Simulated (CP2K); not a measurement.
# RPA/x2c-SVPall (scZORA, density fitting, minimax 1, ngrids 5, quadrature points 12) run of CH2Br (SMILES [CH2]Br)

Aim: the vertical doublet–quartet gap of CH2Br at RPA/x2c-SVPall (scZORA, density fitting, minimax 1, ngrids 5, quadrature points 12), from 2 runs. 

Program for the calculation: CP2K 2026.2.

### Step 1. The structure to begin with

CH2Br has 4 atoms, charge 0, and is taken as a doublet. SMILES: `[CH2]Br`. Geometry: relaxed at GFN2-xTB.

Bond lengths: C1–Br2 1.833 Å, C1–H3 1.070 Å, C1–H4 1.070 Å. Angles: Br2–C1–H3 118.3°, Br2–C1–H4 118.4°, H3–C1–H4 123.2°.

### Step 2. The energy at RPA/x2c-SVPall (scZORA, density fitting, minimax 1, ngrids 5, quadrature points 12)

Input file job.inp:

```
&GLOBAL
 PROJECT job
 RUN_TYPE ENERGY
 PRINT_LEVEL MEDIUM
&END GLOBAL

&FORCE_EVAL
 METHOD QS
 &DFT
  BASIS_SET_FILE_NAME ./x2c_svpall.basis
  POTENTIAL_FILE_NAME POTENTIAL
  AUTO_BASIS RI_AUX MEDIUM
  SORT_BASIS EXP
  CHARGE 0
  MULTIPLICITY 2
  UNRESTRICTED_KOHN_SHAM T
  &QS
   METHOD GAPW
   EPS_DEFAULT 1.0E-10
  &END QS
  &MGRID
   CUTOFF 250
   REL_CUTOFF 50
   NGRIDS 5
  &END MGRID
  &POISSON
   PERIODIC NONE
   POISSON_SOLVER WAVELET
  &END POISSON
  &SCF
   SCF_GUESS ATOMIC
   EPS_SCF 1.0E-06
   MAX_SCF 30
   &OT ON
    MINIMIZER DIIS
    PRECONDITIONER FULL_ALL
   &END OT
   &OUTER_SCF
    EPS_SCF 1.0E-06
    MAX_SCF 10
   &END OUTER_SCF
  &END SCF
  &XC
   &XC_FUNCTIONAL NONE
   &END XC_FUNCTIONAL
   &HF
    FRACTION 1
    &SCREENING
     EPS_SCHWARZ 1.0E-09
     SCREEN_ON_INITIAL_P F
    &END SCREENING
    &INTERACTION_POTENTIAL
     POTENTIAL_TYPE COULOMB
    &END INTERACTION_POTENTIAL
    &MEMORY
     MAX_MEMORY 1050
    &END MEMORY
   &END HF
   &WF_CORRELATION
    &RI_RPA
     QUADRATURE_POINTS 12
     MINIMAX_QUADRATURE T
     &HF
      FRACTION 1
      &SCREENING
       EPS_SCHWARZ 1.0E-09
       SCREEN_ON_INITIAL_P F
      &END SCREENING
      &INTERACTION_POTENTIAL
       POTENTIAL_TYPE COULOMB
      &END INTERACTION_POTENTIAL
      &MEMORY
       MAX_MEMORY 1050
      &END MEMORY
     &END HF
    &END RI_RPA
    MEMORY 900
    &INTEGRALS
     ERI_METHOD OS
    &END INTEGRALS
    &LOW_SCALING
    &END LOW_SCALING
   &END WF_CORRELATION
  &END XC
  &RELATIVISTIC
   METHOD ZORA
   ZORA_TYPE scMP
   TRANSFORMATION ATOM
   POTENTIAL FULL
  &END RELATIVISTIC
  &PRINT
   &MOMENTS
    PERIODIC F
    REFERENCE COM
    MAX_MOMENT 1
   &END MOMENTS
   &MO_CUBES
    NLUMO 5
    NHOMO -1
    WRITE_CUBE F
   &END MO_CUBES
   &HIRSHFELD OFF
   &END HIRSHFELD
  &END PRINT
 &END DFT
 &SUBSYS
  &CELL
   ABC [angstrom] 9.5 9.5 9.5
   PERIODIC NONE
  &END CELL
  &COORD
   UNIT bohr
   C     -0.0090329    -0.3253164    -0.2090982
   Br     0.3130331     2.6169305     1.5915273
   H     -0.6966475    -0.2186602    -2.1078761
   H      0.3926473    -2.0729540     0.7254470
  &END COORD
  &TOPOLOGY
   &CENTER_COORDINATES
   &END CENTER_COORDINATES
  &END TOPOLOGY
  &KIND C
   BASIS_SET x2c-SVPall
   POTENTIAL ALL
  &END KIND
  &KIND Br
   BASIS_SET x2c-SVPall
   POTENTIAL ALL
  &END KIND
  &KIND H
   BASIS_SET x2c-SVPall
   POTENTIAL ALL
  &END KIND
 &END SUBSYS
&END FORCE_EVAL
```

The run is started by

```sh
OMP_NUM_THREADS=1 cp2k.psmp -i job.inp -o job.out
```

The program printed, cut to the lines that bear on the results:

```text
CP2K| version string:                                       CP2K version 2026.2
[...]
 GLOBAL| Method name                                                        CP2K
[...]
 GLOBAL| Run type                                                         ENERGY
[...]
 DFT| Spin unrestricted (spin-polarized) Kohn-Sham calculation               UKS
 DFT| Multiplicity                                                             2
[...]
 DFT| Charge                                                                   0
[...]
 QS| Method:                                                                GAPW
[...]
 QS| Density cutoff [a.u.]:                                                125.0
[...]
 QS| Relative density cutoff [a.u.]:                                        25.0
[...]
                             - Atoms:                                          4
[...]
                             - Spherical basis functions:                     56
[...]
 Number of electrons:                                                         22
[...]
     1 OT DIIS     0.15E+00   24.5     0.48571727     -2522.6664733279 -2.52E+03
[...]
    29 OT DIIS     0.15E+00    0.8     0.00000065     -2653.4452743820  5.50E-09
  *** SCF run converged in    29 steps ***
[...]
  Overlap energy of the core charge distribution:               0.00000372792698
  Self energy of the core charge distribution:               -723.06593438279162
  Core Hamiltonian energy:                                  -2130.74131330414184
  Hartree energy:                                             152.72332368502168
  Exchange-correlation energy:                                  0.00000000000000
  Hartree-Fock Exchange energy:                               -97.05309651954792
[...]
                     Mulliken Population Analysis
 #  Atom  Element  Kind  Atomic population (alpha,beta) Net charge  Spin moment
       1     C        1         3.645261     2.433087    -0.078348     1.212173
       2     Br       2        17.548331    17.580484    -0.128815    -0.032153
       3     H        3         0.403199     0.493217     0.103584    -0.090018
       4     H        3         0.403210     0.493212     0.103578    -0.090001
 # Total charge and spin       22.000000    21.000000    -0.000000     1.000000
[...]
  Dipole moment [Debye]
    X= -0.1615421E+00 Y= -0.1038173E+01 Z= -0.6170643E+00  Total=      1.2184692
[...]
 WARNING : did not converge in ot_eigensolver
 number of iterations          299  exceeded maximum
 current gradient / target gradient   5.4255030105566160E-005  /    1.0000000000000001E-005
[...]
 HOMO - LUMO gap [eV] :   14.285835
[...]
 ENERGY| Total FORCE_EVAL ( QS ) energy [hartree]          -2653.869700493469736
[...]
```

Run time: 85 s. Hardware: 1 thread of AMD EPYC 7R43 (Zen 3), shared host; peak memory 0.55 GiB.

### Step 3. The quartet at the same level

Input file mol.inp:

```
&GLOBAL
  PROJECT_NAME mol
  RUN_TYPE ENERGY
  PRINT_LEVEL MEDIUM
&END

&FORCE_EVAL
  METHOD Quickstep
  &DFT
    BASIS_SET_FILE_NAME ./x2c_svpall.basis
    POTENTIAL_FILE_NAME POTENTIAL
    AUTO_BASIS RI_AUX MEDIUM
    SORT_BASIS EXP
    CHARGE 0
    MULTIPLICITY 4
    SPIN_POLARIZED T
    &QS
      METHOD GAPW
      EPS_DEFAULT 1.0E-10
    &END
    # real-space grids
    &MGRID
      CUTOFF 250
      REL_CUTOFF 50
      NGRIDS 5
    &END
    &POISSON
      PERIODIC NONE
      POISSON_SOLVER WAVELET
    &END
    &SCF
      SCF_GUESS ATOMIC
      EPS_SCF 1.0E-06
      MAX_SCF 50
      &OT ON
        MINIMIZER DIIS
        PRECONDITIONER FULL_ALL
      &END
      &OUTER_SCF
        EPS_SCF 1.0E-06
        MAX_SCF 8
      &END
    &END
    # functional
    &XC
      &XC_FUNCTIONAL NONE
      &END
      # exact exchange
      &HF
        FRACTION 1
        &SCREENING
          EPS_SCHWARZ 1.0E-09
          SCREEN_ON_INITIAL_P F
        &END
        &INTERACTION_POTENTIAL
          POTENTIAL_TYPE COULOMB
        &END
        &MEMORY
          MAX_MEMORY 1050
        &END
      &END
      # correlation from orbitals
      &WF_CORRELATION
        &RI_RPA
          QUADRATURE_POINTS 12
          MINIMAX_QUADRATURE T
          # exact exchange
          &HF
            FRACTION 1
            &SCREENING
              EPS_SCHWARZ 1.0E-09
              SCREEN_ON_INITIAL_P F
            &END
            &INTERACTION_POTENTIAL
              POTENTIAL_TYPE COULOMB
            &END
            &MEMORY
              MAX_MEMORY 1050
            &END
          &END
        &END
        MEMORY 900
        &INTEGRALS
          ERI_METHOD OS
        &END
        &LOW_SCALING
        &END
      &END
    &END
    &RELATIVISTIC
      METHOD ZORA
      ZORA_TYPE scMP
      TRANSFORMATION ATOM
      POTENTIAL FULL
    &END
    &PRINT
      &MOMENTS
        PERIODIC F
        REFERENCE COM
        MAX_MOMENT 1
      &END
      &MO_CUBES
        NLUMO 3
        NHOMO -1
        WRITE_CUBE F
      &END
      &HIRSHFELD OFF
      &END
    &END
  &END
  # atoms, cell and kinds
  &SUBSYS
    # vacuum box
    &CELL
      ABC [angstrom] 9.5 9.5 9.5
      PERIODIC NONE
    &END
    &COORD
      UNIT bohr
      C     -0.0090329    -0.3253164    -0.2090982
      Br     0.3130331     2.6169305     1.5915273
      H     -0.6966475    -0.2186602    -2.1078761
      H      0.3926473    -2.0729540     0.7254470
    &END
    &TOPOLOGY
      &CENTER_COORDINATES
      &END
    &END
    &KIND C
      BASIS_SET x2c-SVPall
      POTENTIAL ALL
    &END
    &KIND Br
      BASIS_SET x2c-SVPall
      POTENTIAL ALL
    &END
    &KIND H
      BASIS_SET x2c-SVPall
      POTENTIAL ALL
    &END
  &END
&END
```

The run is started by

```sh
OMP_NUM_THREADS=1 cp2k.psmp -i mol.inp > mol.out 2>&1
```

The program printed, cut to the lines that bear on the results:

```text
CP2K| version string:                                       CP2K version 2026.2
[...]
 GLOBAL| Method name                                                        CP2K
[...]
 GLOBAL| Run type                                                         ENERGY
[...]
 DFT| Spin unrestricted (spin-polarized) Kohn-Sham calculation               UKS
 DFT| Multiplicity                                                             4
[...]
 DFT| Charge                                                                   0
[...]
 QS| Method:                                                                GAPW
[...]
 QS| Density cutoff [a.u.]:                                                125.0
[...]
 QS| Relative density cutoff [a.u.]:                                        25.0
[...]
                             - Atoms:                                          4
[...]
                             - Spherical basis functions:                     56
[...]
 Number of electrons:                                                         23
[...]
     1 OT DIIS     0.15E+00   23.6     0.52231855     -2496.1394485271 -2.50E+03
[...]
    39 OT DIIS     0.15E+00    0.7     0.00000035     -2653.2151210072 -1.86E-08
  *** SCF run converged in    39 steps ***
[...]
  Overlap energy of the core charge distribution:               0.00000372792698
  Self energy of the core charge distribution:               -723.06593438279162
  Core Hamiltonian energy:                                  -2130.40912403527273
  Hartree energy:                                             152.55835511943320
  Exchange-correlation energy:                                  0.00000000000000
  Hartree-Fock Exchange energy:                               -97.12014630824508
[...]
                     Mulliken Population Analysis
 #  Atom  Element  Kind  Atomic population (alpha,beta) Net charge  Spin moment
       1     C        1         3.935982     2.302813    -0.238795     1.633168
       2     Br       2        18.121838    16.720697     0.157465     1.401141
       3     H        3         0.471081     0.488251     0.040668    -0.017170
       4     H        3         0.471099     0.488239     0.040662    -0.017140
 # Total charge and spin       23.000000    20.000000     0.000000     3.000000
[...]
 HOMO - LUMO gap [eV] :   10.842963
[...]
 ENERGY| Total FORCE_EVAL ( QS ) energy [hartree]          -2653.627565559284449
[...]
```

It took 98 s on 1 thread of AMD EPYC 7R43 (Zen 3), shared host; peak memory 0.56 GiB.

### Step 4. Summary of results

At RPA/x2c-SVPall (scZORA, density fitting, minimax 1, ngrids 5, quadrature points 12):

| quantity | value |
| --- | --- |
| doublet: total energy | -2653.86970 Eh |
| doublet: dipole moment (of the density that the program reports) | 1.22 D |
| doublet: HOMO energy (Hartree–Fock orbitals) (highest over α and β) | -9.53 eV |
| doublet: LUMO energy (Hartree–Fock orbitals) (lowest over α and β) | 3.15 eV |
| doublet: RPA correlation energy | -424.4 mEh |
| doublet: ⟨S²⟩ of the reference determinant | 0.767 |
| quartet: total energy | -2653.62757 Eh |
| quartet: dipole moment (of the density that the program reports) | 0.42 D |
| quartet: HOMO energy (Hartree–Fock orbitals) (highest over α and β) | -4.73 eV |
| quartet: LUMO energy (Hartree–Fock orbitals) (lowest over α and β) | -1.17 eV |
| quartet: RPA correlation energy | -412.4 mEh |
| quartet: ⟨S²⟩ of the reference determinant | 3.768 |
| vertical energy of the quartet above the doublet | 6.589 eV |

At this shape the quartet lies 6.59 eV (636 kJ/mol) above the doublet. Mulliken charges (doublet) run from -0.13 on Br2 to +0.10 on H3; they depend strongly on the basis.
